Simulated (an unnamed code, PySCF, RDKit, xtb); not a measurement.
**Isomers of ZrH2Cl2O2, a sample narrowed down**

Which of a sample of isomers of ZrH2Cl2O2 is the most stable in the gas at 298.15 K, and what are its properties? The sample is small against all isomers, and the most stable one of this formula need not be in it. One structure proposed beforehand is put among the starts (marked given), to see whether the search confirms or beats it.

The funnel: GFN2-xTB relaxations, single points with a density functional, relaxations at PBE0-D4/def2-SVP, harmonic vibrations, and a last energy at a higher level. All values are calculated.

1 further run of the same task is left out (set aside as unsound or not needed).

### 1 Possible bonding patterns

Isomers were drawn by moving bonds and hydrogen atoms under normal valences; this is a sample, not all of them. O–O, O–halogen and N–halogen bonds and N–N–N chains are not drawn. That gives 1 candidate.

```tsv
label	SMILES	spin
c448	[OH][Zr]([OH])([Cl])[Cl]	singlet
```

Candidates are built by distance geometry, with a force field where one applies, in up to four conformers (letters a to d). 6 more come from a given structure, shaken or with two atoms exchanged.

### 2 First filter: tight binding

All 10 starts are relaxed the same way. One of them, c359 (given structure shaken), in full:

The input, start.xyz:

```xyz
7
c359
Cl    -1.058343    -1.866773    -1.331232
Cl     0.217292     1.721530    -2.553356
O     -1.289405     0.682665    -0.315334
O      0.866141    -0.748151     0.269782
Zr     0.410309    -0.092941    -0.345286
H     -1.728249     1.115065     1.263092
H      2.259333    -0.201969     0.814685
```

The run is started by

```
$ xtb start.xyz --gfn 2 --opt
```

Standard output, cut to the lines that bear on the results:

```text
* xtb version 6.7.1
[...]
          :  # basis functions                  40          :
[...]
          :  # electrons                        32          :
[...]
          :  Hamiltonian                  GFN2-xTB          :
[...]
          :  net charge                          0          :
          :  unpaired electrons                  0          :
[...]
   *** convergence criteria satisfied after 25 iterations ***
[...]
   *** GEOMETRY OPTIMIZATION CONVERGED AFTER 40 ITERATIONS ***
[...]
   *** convergence criteria satisfied after 3 iterations ***
[...]
         ::                     SUMMARY                     ::
         :::::::::::::::::::::::::::::::::::::::::::::::::::::
         :: total energy             -20.074861048018 Eh    ::
         :: gradient norm              0.000835170045 Eh/a0 ::
         :: HOMO-LUMO gap              3.760927556792 eV    ::
         ::.................................................::
         :: SCC energy               -20.157367199215 Eh    ::
         :: -> isotropic ES            0.110715907536 Eh    ::
         :: -> anisotropic ES         -0.002728402606 Eh    ::
         :: -> anisotropic XC         -0.005306790390 Eh    ::
         :: -> dispersion             -0.004353701528 Eh    ::
         :: repulsion energy           0.082506151196 Eh    ::
         :: add. restraining           0.000000000000 Eh    ::
         :: total charge              -0.000000000000 e     ::
         :::::::::::::::::::::::::::::::::::::::::::::::::::::
[...]
        16        2.0000           -0.4293302             -11.6827 (HOMO)
        17                         -0.2911187              -7.9217 (LUMO)
[...]
     #   Z          covCN         q      C6AA      α(0)
     1  17 Cl       0.735    -0.332   109.561    16.010
     2  17 Cl       0.735    -0.326   109.350    15.995
     3   8 O        1.507    -0.634    26.116     6.892
     4   8 O        1.507    -0.633    26.088     6.888
     5  40 Zr       2.903     1.266    98.153    23.839
     6   1 H        0.818     0.329     0.637     1.253
     7   1 H        0.822     0.329     0.638     1.253
[...]
     #   Z sym  total        # sym  WBO       # sym  WBO       # sym  WBO
 ---------------------------------------------------------------------------
     1  17 Cl   1.166 --     5 Zr   1.021
     2  17 Cl   1.174 --     5 Zr   1.030
     3   8 O    2.014 --     5 Zr   1.045     6 H    0.840
     4   8 O    2.014 --     5 Zr   1.044     7 H    0.840
     5  40 Zr   4.233 --     3 O    1.045     4 O    1.044     2 Cl   1.030
                             1 Cl   1.021
     6   1 H    0.892 --     3 O    0.840
     7   1 H    0.892 --     4 O    0.840
 ---------------------------------------------------------------------------
[...]
molecular dipole:
                 x           y           z       tot (Debye)
 q only:        0.202       0.534       1.573
   full:        0.259       0.700       2.302       6.151
molecular quadrupole (traceless):
[...]
          | TOTAL ENERGY              -20.074861048018 Eh   |
          | GRADIENT NORM               0.000835170045 Eh/α |
          | HOMO-LUMO GAP               3.760927556792 eV   |
           -------------------------------------------------
[...]
```

### 3 What the search left

10 of the 10 relaxations converged; 5 ended on a minimum already found. 5 distinct structures remain:

```tsv
label	start	SMILES after	spin	energy (kcal/mol)
c969	altered	[OH][Zr]([OH])([Cl])[Cl]	singlet	0.0
c157	altered	[Cl][ZrH]1([Cl])[O][OH]1 ‡	singlet	46.4
c949	altered	[O][Zr]([OH])([Cl])[ClH] ‡	singlet	57.5
c918	altered	[OH][Zr]([OH])([Cl])[Cl] ‡	triplet	89.7
c358	altered	[O][Zr]([OH])([Cl])[ClH] ‡	triplet	134.9
```

‡ marks the bonded skeleton alone, with all bonds drawn single: no Lewis structure was assigned that passes a check against the bond lengths.

GFN2-xTB has no spin polarisation, so it can't rank spin states and is rough for open shells.

### 4 Single points on the low minima

A choice of the minima (the low ones first, few conformers of a pattern, up to a cap) and the lowest that fell apart get a single point at r2SCAN-D4/def2-SVP on the tight-binding geometry, and one at HF/STO-3G for comparison. The lowest singlets are also tried as triplets at the same geometry (label ending in t). The first, c969:

The input, input.yaml:

```yaml
crystal:
  periodic: [false, false, false]
  atoms:
    - {symbol: Cl, position_ang: [1.062902, 1.977819, -1.182020]}
    - {symbol: Cl, position_ang: [-0.807210, -0.754111, -2.279600]}
    - {symbol: O, position_ang: [-1.348520, 0.615140, 0.760579]}
    - {symbol: O, position_ang: [1.273924, -1.018141, 0.371015]}
    - {symbol: Zr, position_ang: [0.029930, 0.128732, -0.360762]}
    - {symbol: H, position_ang: [-1.836014, 0.584106, 1.588006]}
    - {symbol: H, position_ang: [1.624987, -1.533546, 1.102781]}
basis:
  gaussian:
    orbitals: def2-SVP
magnetization:
  spin_polarized: false
  initial_magnetization: 0
hamiltonian:
  xc: {name: r2SCAN}
  dispersion: d4
scf:
  lower_state_search: "off"
output: {orbitals: {seedname: orbitals}}
```

The run is started by

```
$ dft run input.yaml --threads 2 --pin off --max-ram 5220MiB --events-out events.jsonl --progress --plain --runs-dir runs
```

Standard output, cut to the lines that bear on the results:

```text
Warning: RAYON_NUM_THREADS=2 ignored (pool sized by the plan → 2); use --threads N
Functional definition: r2SCAN
  name "r2SCAN"
[...]
1070 factors; their error is unknown
[...]
mean field -30446.37384113 eV, -1118.8836013681 hartree, gradient 1.8e-6 eV, S^2 0.000000; 0 other end points of the search recorded, 0 dependent functions left out
reference -30446.37387422 eV, -1118.8836025842 hartree; 32, 32 occupied and 73, 73 virtual orbitals, 1070 factors
Total energy: -30446.42239920 eV, -1118.8853858444 hartree
Checks for a lower state left out: stability, starts, cluster_reference, orbital_swaps, neighbouring_geometries, increment
```

Run time: 1.3 s. Hardware: 2 threads of Intel Xeon 6975P-C (Granite Rapids), shared host.

Relative energies in kcal/mol, each column from its lowest structure that stays in one piece:

```tsv
label	SMILES	spin	GFN2-xTB	HF/STO-3G	r2SCAN-D4/def2-SVP
c969	[OH][Zr]([OH])([Cl])[Cl]	singlet	0.0	0.0	0.0
c949	[O][Zr]([OH])([Cl])[ClH] ‡	singlet	57.5	132.3	76.2
c918	[OH][Zr]([OH])([Cl])[Cl] ‡	triplet	89.7	130.3	102.5
c157	[Cl][ZrH]1([Cl])[O][OH]1 ‡	singlet	46.4	88.7	122.6
c969t	[OH][Zr]([OH])([Cl])[Cl]	triplet	–	–	146.2
c949t	[O][Zr]([OH])([Cl])[ClH] ‡	triplet	–	–	164.0
c157t	[Cl][ZrH]1([Cl])[O][OH]1 ‡	triplet	–	–	218.4
```

‡ marks the bonded skeleton alone, with all bonds drawn single: no Lewis structure was assigned that passes a check against the bond lengths.

### 5 Refinement at PBE0-D4/def2-SVP

3 candidates are relaxed at PBE0-D4/def2-SVP (chosen among the lowest in one piece, with other spins of them). The first, c969:

input.yaml: that of step 4 with these lines changed.

```diff
@@ -1 +1,4 @@
+basis:
+  gaussian:
+    orbitals: def2-SVP
 crystal:
@@ -10,13 +13,9 @@
     - {symbol: H, position_ang: [1.624987, -1.533546, 1.102781]}
-basis:
-  gaussian:
-    orbitals: def2-SVP
-magnetization:
-  spin_polarized: false
-  initial_magnetization: 0
+scf:
+  lower_state_search: off
+total_charge: 0
 hamiltonian:
-  xc: {name: r2SCAN}
+  xc: {name: PBE0}
   dispersion: d4
-scf:
-  lower_state_search: "off"
-output: {orbitals: {seedname: orbitals}}
+relax:
+  f_tol: 0.003
```

The run is started by

```
$ dft run input.yaml --threads 2 --pin off --max-ram 5220MiB --events-out events.jsonl --progress --plain --runs-dir runs
```

Standard output, cut to the lines that bear on the results:

```text
Warning: RAYON_NUM_THREADS=2 ignored (pool sized by the plan → 2); use --threads N
[...]
Functional definition: PBE0
  name "PBE0"
[...]
1079 factors; integrals over basis functions are off by at most 1.9e-4 eV
[...]
mean field -30436.23259979 eV, -1118.5109176230 hartree, gradient 3.1e-6 eV, S^2 0.000000; 0 other end points of the search recorded, 0 dependent functions left out
[...]
reference -30436.23266515 eV, -1118.5109200246 hartree; 32, 32 occupied and 73, 73 virtual orbitals, 1079 factors
relax step   1: F+E_penalty+E_count = -30436.40989510 eV  Δ(F+E_penalty+E_count) = +0.000e0 eV  max|allowed force component| = 1.929e0 eV/Å  Δτ_max = 0.0000 Å  (16 SCF iters, accepted)
[...]
relax step   3: F+E_penalty+E_count = -30436.79489654 eV  Δ(F+E_penalty+E_count) = -3.046e-2 eV  max|allowed force component| = 1.834e-1 eV/Å  Δτ_max = 0.0516 Å  (20 SCF iters, accepted)
[...]
relax step  10: F+E_penalty+E_count = -30436.83131946 eV  Δ(F+E_penalty+E_count) = -2.492e-5 eV  max|allowed force component| = 4.957e-4 eV/Å  Δτ_max = 0.0065 Å  (14 SCF iters, accepted)
Total energy: -30436.83138445 eV, -1118.5329225532 hartree
Atom 0 at     1.156021     2.108769    -1.037598 Å, force    -0.000072    -0.000201     0.000047 eV/Å
Atom 1 at    -0.910601    -0.942785    -2.267513 Å, force     0.000118     0.000085     0.000142 eV/Å
Atom 2 at    -1.359198     0.590144     0.819615 Å, force     0.000054    -0.000003    -0.000126 eV/Å
Atom 3 at     1.265748    -1.035004     0.441188 Å, force    -0.000156     0.000107     0.000005 eV/Å
Atom 4 at     0.028727     0.136095    -0.385838 Å, force    -0.000032    -0.000118     0.000332 eV/Å
Atom 5 at    -2.016977     0.764272     1.492573 Å, force    -0.000409     0.000327    -0.000070 eV/Å
Atom 6 at     1.836279    -1.621492     0.937572 Å, force     0.000496    -0.000196    -0.000329 eV/Å
Dipole moment:    -0.059422    -0.281650     0.798546 e Å
Checks for a lower state left out: stability, starts, cluster_reference, orbital_swaps, neighbouring_geometries, increment
```

Wall time 14 s (2 threads of Intel Xeon 6975P-C (Granite Rapids), shared host).

Energy change by step (eV): 0.0000, -0.3545, -0.3850, -0.4012, -0.4118, -0.3589, -0.4209, -0.4206, -0.4214, -0.4214.

After the run. Bond lengths: Cl1–Zr5 2.364 Å, Cl2–Zr5 2.364 Å, O3–Zr5 1.894 Å, O4–Zr5 1.894 Å, O3–H6 0.957 Å, O4–H7 0.957 Å. Angles: Cl1–Zr5–Cl2 110.5°, Cl1–Zr5–O3 109.0°, Cl1–Zr5–O4 109.0°, Cl2–Zr5–O3 109.0°, Cl2–Zr5–O4 109.0°, O3–Zr5–O4 110.4°, Zr5–O3–H6 174.3°, Zr5–O4–H7 174.3°.

### 6 After refinement

```tsv
label	spin	r2SCAN-D4/def2-SVP (kcal/mol)	PBE0-D4/def2-SVP, relaxed (kcal/mol)	time
c969	singlet	0.0	0.0	14 s
c949	singlet	76.2	60.4	48 s
c918	triplet	102.5	94.2	32 s
```

c969: Bond lengths: Cl1–Zr5 2.364 Å, Cl2–Zr5 2.364 Å, O3–Zr5 1.894 Å, O4–Zr5 1.894 Å, O3–H6 0.957 Å, O4–H7 0.957 Å. Angles: Cl1–Zr5–Cl2 110.5°, Cl1–Zr5–O3 109.0°, Cl1–Zr5–O4 109.0°, Cl2–Zr5–O3 109.0°, Cl2–Zr5–O4 109.0°, O3–Zr5–O4 110.4°, Zr5–O3–H6 174.3°, Zr5–O4–H7 174.3°.

c949: Bond lengths: Cl1–Zr5 2.502 Å, Cl2–Zr5 2.718 Å, O3–Zr5 1.735 Å, O4–Zr5 1.941 Å, Cl2–H6 1.373 Å, O4–H7 0.961 Å. Angles: Cl1–Zr5–Cl2 75.8°, Cl1–Zr5–O3 115.0°, Cl1–Zr5–O4 120.3°, Cl2–Zr5–O3 113.1°, Cl2–Zr5–O4 118.7°, O3–Zr5–O4 110.2°, Zr5–Cl2–H6 68.0°, Zr5–O4–H7 136.9°.

c918: Bond lengths: Cl1–Zr5 2.585 Å, Cl2–Zr5 2.585 Å, O3–Zr5 1.909 Å, O4–Zr5 1.909 Å, O3–H6 0.956 Å, O4–H7 0.956 Å. Angles: Cl1–Zr5–Cl2 60.5°, Cl1–Zr5–O3 116.2°, Cl1–Zr5–O4 116.1°, Cl2–Zr5–O3 116.1°, Cl2–Zr5–O4 116.2°, O3–Zr5–O4 118.6°, Zr5–O3–H6 175.4°, Zr5–O4–H7 175.4°.

### 7 Vibrations and thermal terms

The lowest few in one piece go on as finalists. Harmonic vibrations at PBE0-D4/def2-SVP test each finalist and give the zero-point energy and the thermal terms. The first, c969:

The input, input.yaml:

```yaml
basis:
  gaussian: {orbitals: def2-SVP}
crystal:
  periodic: [false, false, false]
  atoms:
    - {symbol: Cl, position_ang: [1.156021, 2.108769, -1.037598]}
    - {symbol: Cl, position_ang: [-0.910601, -0.942785, -2.267513]}
    - {symbol: O, position_ang: [-1.359198, 0.590144, 0.819615]}
    - {symbol: O, position_ang: [1.265748, -1.035004, 0.441188]}
    - {symbol: Zr, position_ang: [0.028727, 0.136095, -0.385838]}
    - {symbol: H, position_ang: [-2.016977, 0.764272, 1.492573]}
    - {symbol: H, position_ang: [1.836279, -1.621492, 0.937572]}
hamiltonian: {xc: {name: PBE0}, dispersion: d4}
scf: {lower_state_search: off}
phonons: {}
```

The run is started by

```
$ dft run input.yaml --threads 2 --pin off --max-ram 5220MiB --events-out events.jsonl --progress --plain --runs-dir runs
```

Standard output, cut to the lines that bear on the results:

```text
Warning: RAYON_NUM_THREADS=2 ignored (pool sized by the plan → 2); use --threads N
[... 2 set-up lines as earlier in the session ...]
[...]
1079 factors; integrals over basis functions are off by at most 1.8e-4 eV
[...]
mean field -30436.66354020 eV, -1118.5267543909 hartree, gradient 2.6e-6 eV, S^2 0.000000; 0 other end points of the search recorded, 0 dependent functions left out
[...]
reference -30436.66360519 eV, -1118.5267567793 hartree; 32, 32 occupied and 73, 73 virtual orbitals, 1079 factors
[...]
1079 factors; integrals over basis functions are off by at most 1.8e-4 eV
mean field -30436.66356121 eV, -1118.5267551631 hartree, gradient 2.7e-6 eV, S^2 0.000000; 0 other end points of the search recorded, 0 dependent functions left out
[...]
reference -30436.66362621 eV, -1118.5267575515 hartree; 32, 32 occupied and 73, 73 virtual orbitals, 1079 factors
[...]
Total energy: -30436.83138489 eV, -1118.5329225695 hartree
Atom 0 at     1.156021     2.108769    -1.037598 Å, force    -0.000078    -0.000188     0.000054 eV/Å
Atom 1 at    -0.910601    -0.942785    -2.267513 Å, force     0.000136     0.000091     0.000153 eV/Å
Atom 2 at    -1.359198     0.590144     0.819615 Å, force     0.000106     0.000002    -0.000157 eV/Å
Atom 3 at     1.265748    -1.035004     0.441188 Å, force    -0.000163     0.000112     0.000002 eV/Å
Atom 4 at     0.028727     0.136095    -0.385838 Å, force    -0.000064    -0.000156     0.000315 eV/Å
Atom 5 at    -2.016977     0.764272     1.492573 Å, force    -0.000436     0.000338    -0.000040 eV/Å
Atom 6 at     1.836279    -1.621492     0.937572 Å, force     0.000499    -0.000199    -0.000327 eV/Å
Dipole moment:    -0.059422    -0.281650     0.798546 e Å
Vibrations: 95.97 127.51 136.58 145.65 175.22 254.77 318.66 345.38 349.92 386.89 416.74 760.07 761.01 4010.87 4015.52 cm⁻¹, zero-point energy 0.762550 eV
Checks for a lower state left out: stability, starts, cluster_reference, orbital_swaps, neighbouring_geometries, increment
```

It took 56 s on 2 threads of Intel Xeon 6975P-C (Granite Rapids), shared host.

### 8 Zero-point energy and free-energy terms

At 298.15 K and 1 atm, ideal gas, rigid rotor and harmonic oscillator:

```tsv
label	SMILES	spin	point group	lowest mode (cm⁻¹)	zero-point (kcal/mol)	G − E (kcal/mol)
c969	[OH][Zr]([OH])([Cl])[Cl]	singlet	C2v	96	17.6	-3.7
c949	[O][Zr]([OH])([Cl])[ClH] ‡	singlet	C1	72	15.8	-6.5
c918	[OH][Zr]([OH])([Cl])[Cl]	triplet	C2v	40	17.3	-5.3
```

Chiral structures get −RT ln 2 for their mirror image.

‡ marks the bonded skeleton alone, with all bonds drawn single: no Lewis structure was assigned that passes a check against the bond lengths.

### 9 Last filter: a higher level

Each finalist gets a single point at CCSD(T)/def2-SVP + MP2/def2-TZVPP - MP2/def2-SVP.

c969, CCSD(T)/def2-SVP:

input.yaml: that of step 7 with these lines changed.

```diff
@@ -1,3 +1 @@
-basis:
-  gaussian: {orbitals: def2-SVP}
 crystal:
@@ -12,4 +10,7 @@
     - {symbol: H, position_ang: [1.836279, -1.621492, 0.937572]}
-hamiltonian: {xc: {name: PBE0}, dispersion: d4}
-scf: {lower_state_search: off}
-phonons: {}
+basis:
+  gaussian:
+    orbitals: def2-SVP
+correlation:
+  method: ccsd_t
+  frozen_orbitals: {Zr: 0, H: 0, Cl: 5, O: 1}
```

The run is started by

```
$ dft run input.yaml --threads 2 --pin off --max-ram 5220MiB --events-out events.jsonl --progress --plain --runs-dir runs
```

Standard output, cut to the lines that bear on the results:

```text
Warning: RAYON_NUM_THREADS=2 ignored (pool sized by the plan → 2); use --threads N
Functional definition: HF
  name "HF"
[...]
1008 factors; integrals over basis functions are off by at most 6.9e-4 eV
[...]
mean field -30376.68862222 eV, -1116.3227168073 hartree, gradient 2.0e-6 eV, S^2 0.000000; 0 other end points of the search recorded, 0 dependent functions left out
12 core orbitals not correlated: weight in the atoms' cores, before any rotation towards them, 1.000 or more for the frozen orbitals, at most 0.000 for the correlated occupied ones
reference -30376.68862222 eV, -1116.3227168073 hartree; 20, 20 occupied and 73, 73 virtual orbitals, 1008 factors
second order -24.05157216 eV of doubles, -0.00000000 eV of singles
cycle   1  -23.95578961 eV  change    9.6e-2 eV  update   1.5e-1
[...]
cycle  10  -24.69905961 eV  change   -3.4e-6 eV  update   9.3e-6
perturbative correction -0.72281865 eV, -0.0265630953 hartree
Total energy: -30402.11050047 eV, -1117.2569536016 hartree
```

Wall time 6.9 s (2 threads of Intel Xeon 6975P-C (Granite Rapids), shared host).

### 10 c969 at MP2/def2-TZVPP

input.yaml: that of step 9 with these lines changed.

```diff
@@ -12,5 +12,5 @@
   gaussian:
-    orbitals: def2-SVP
+    orbitals: def2-TZVPP
 correlation:
-  method: ccsd_t
+  method: mp2
   frozen_orbitals: {Zr: 0, H: 0, Cl: 5, O: 1}
```

The run is started by

```
$ dft run input.yaml --threads 2 --pin off --max-ram 5220MiB --events-out events.jsonl --progress --plain --runs-dir runs
```

Standard output:

```text
Warning: RAYON_NUM_THREADS=2 ignored (pool sized by the plan → 2); use --threads N
[... 2 set-up lines as earlier in the session ...]
  exchange = exact_x
  correlation = 0
1448 factors; integrals over basis functions are off by at most 7.3e-4 eV
mean field evaluation 1: about -30384.2852 eV, gradient 6.0e1 eV
mean field evaluation 2: about -30384.4426 eV, gradient 6.0e1 eV
mean field evaluation 4: about -30390.6334 eV, gradient 3.1e0 eV
mean field evaluation 8: about -30390.6898 eV, gradient 1.9e-1 eV
mean field evaluation 16: about -30390.6900 eV, gradient 1.2e-6 eV
mean field -30390.69001957 eV, -1116.8372586695 hartree, gradient 1.2e-6 eV, S^2 0.000000; 0 other end points of the search recorded, 0 dependent functions left out
12 core orbitals not correlated: weight in the atoms' cores, before any rotation towards them, 1.000 or more for the frozen orbitals, at most 0.000 for the correlated occupied ones
reference -30390.69001957 eV, -1116.8372586695 hartree; 20, 20 occupied and 198, 198 virtual orbitals, 1448 factors
second order -32.82245498 eV of doubles, -0.00000000 eV of singles
Total energy: -30423.51247455 eV, -1118.0434616423 hartree
```

It took 3 s on 2 threads of Intel Xeon 6975P-C (Granite Rapids), shared host.

### 11 c949 at CCSD(T)/def2-SVP

The input, input.yaml:

```yaml
crystal:
  periodic: [false, false, false]
  atoms:
    - {symbol: Cl, position_ang: [-1.802414, -1.452575, -0.137501]}
    - {symbol: Cl, position_ang: [-1.540959, 1.503761, 1.088305]}
    - {symbol: O, position_ang: [0.474945, 0.651500, -1.963108]}
    - {symbol: O, position_ang: [1.896712, -0.493407, 0.438988]}
    - {symbol: Zr, position_ang: [0.207652, 0.019283, -0.369176]}
    - {symbol: H, position_ang: [-2.059030, 0.275006, 0.759436]}
    - {symbol: H, position_ang: [2.823093, -0.503569, 0.183056]}
basis:
  gaussian: {orbitals: def2-SVP}
correlation: {method: ccsd_t, frozen_orbitals: {Zr: 0, H: 0, Cl: 5, O: 1}}
```

The run is started by

```
$ dft run input.yaml --threads 2 --pin off --max-ram 5220MiB --events-out events.jsonl --progress --plain --runs-dir runs
```

Standard output, cut to the lines that bear on the results:

```text
Warning: RAYON_NUM_THREADS=2 ignored (pool sized by the plan → 2); use --threads N
[... 2 set-up lines as earlier in the session ...]
[...]
1006 factors; integrals over basis functions are off by at most 1.1e-3 eV
[...]
mean field -30373.15500080 eV, -1116.1928586156 hartree, gradient 2.7e-6 eV, S^2 0.000000; 0 other end points of the search recorded, 0 dependent functions left out
12 core orbitals not correlated: weight in the atoms' cores, before any rotation towards them, 1.000 or more for the frozen orbitals, at most 0.000 for the correlated occupied ones
reference -30373.15500080 eV, -1116.1928586156 hartree; 20, 20 occupied and 73, 73 virtual orbitals, 1006 factors
second order -25.27240885 eV of doubles, -0.00000000 eV of singles
cycle   1  -24.36407852 eV  change    9.1e-1 eV  update   2.1e-1
[...]
cycle  12  -25.47111893 eV  change    1.1e-5 eV  update   1.9e-5
perturbative correction -0.89578521 eV, -0.0329194995 hartree
Total energy: -30399.52190495 eV, -1117.1618244709 hartree
```

It took 7.8 s on 2 threads of Intel Xeon 6975P-C (Granite Rapids), shared host.

[end of part 1 of 2]
